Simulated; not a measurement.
# C₃H₇AlS, SMILES C=CS[CH2][AlH2]: a single point in a Gaussian basis

With the program through its Python package.

Run as a notebook:

In [1]:
```python
import json

import dft
from ase import Atoms
```

In [2]:
```python
atoms = Atoms(["C", "C", "S", "C", "Al", "H", "H", "H", "H", "H", "H", "H"], positions=[
    (-1.4902, -0.445, 1.9629),
    (-0.7498, 0.5817, 1.5279),
    (0.8404, 0.2272, 0.8285),
    (0.3314, 0.1497, -0.8705),
    (1.7819, -0.2578, -2.1052),
    (-2.5144, -0.1565, 2.3666),
    (-1.1939, -1.4333, 1.8858),
    (-1.0358, 1.6332, 1.5993),
    (-0.1932, 1.1259, -1.1162),
    (-0.4916, -0.6715, -0.9384),
    (1.7542, -1.571, -2.9636),
    (3.0379, 0.7622, -2.1433),
])
molecule = dft.Crystal.molecule_from_ase(atoms)

calculation = (
    molecule.calculation()
    .basis(gaussian="cc-pVDZ")
    .functional("PBE0")
)
outcome = calculation.run(threads=1, backend="cpu")
report = outcome.report

report["mean_field"]["state"]["spin_squared"]
```
Out [2]:
```text
1.0658141036401503e-14
```

In [3]:
```python
for key in ("converged", "free_energy_ev", "reference_energy_ev", "n_frozen", "n_occupied", "n_virtual"):
    print(f"{key:22s} {report[key]}")
with open("c3h7als.json", "w") as handle:
    json.dump({k: report[k] for k in ("free_energy_ev", "reference_energy_ev", "n_occupied", "n_virtual")}, handle, indent=1)
```
```text
converged              True
free_energy_ev         -20644.90050115172
reference_energy_ev    -20644.90050115172
n_frozen               0
n_occupied             [27, 27]
n_virtual              [86, 86]
```

It writes `c3h7als.json`:
```json
{
 "free_energy_ev": -20644.90050115172,
 "reference_energy_ev": -20644.90050115172,
 "n_occupied": [
  27,
  27
 ],
 "n_virtual": [
  86,
  86
 ]
}
```

Notes:
- Total energies depend on the basis set; only differences at equal settings carry meaning.
- The geometry is a force-field or estimated start, not a minimum of this method, and the basis set is short of its limit.
- Hardware and time: 5.2 s on 1 thread of Arm Neoverse V2, with other jobs on the host, peak memory 0.31 GiB.

(Lines on the test bed's own set-up are left out of the output.)
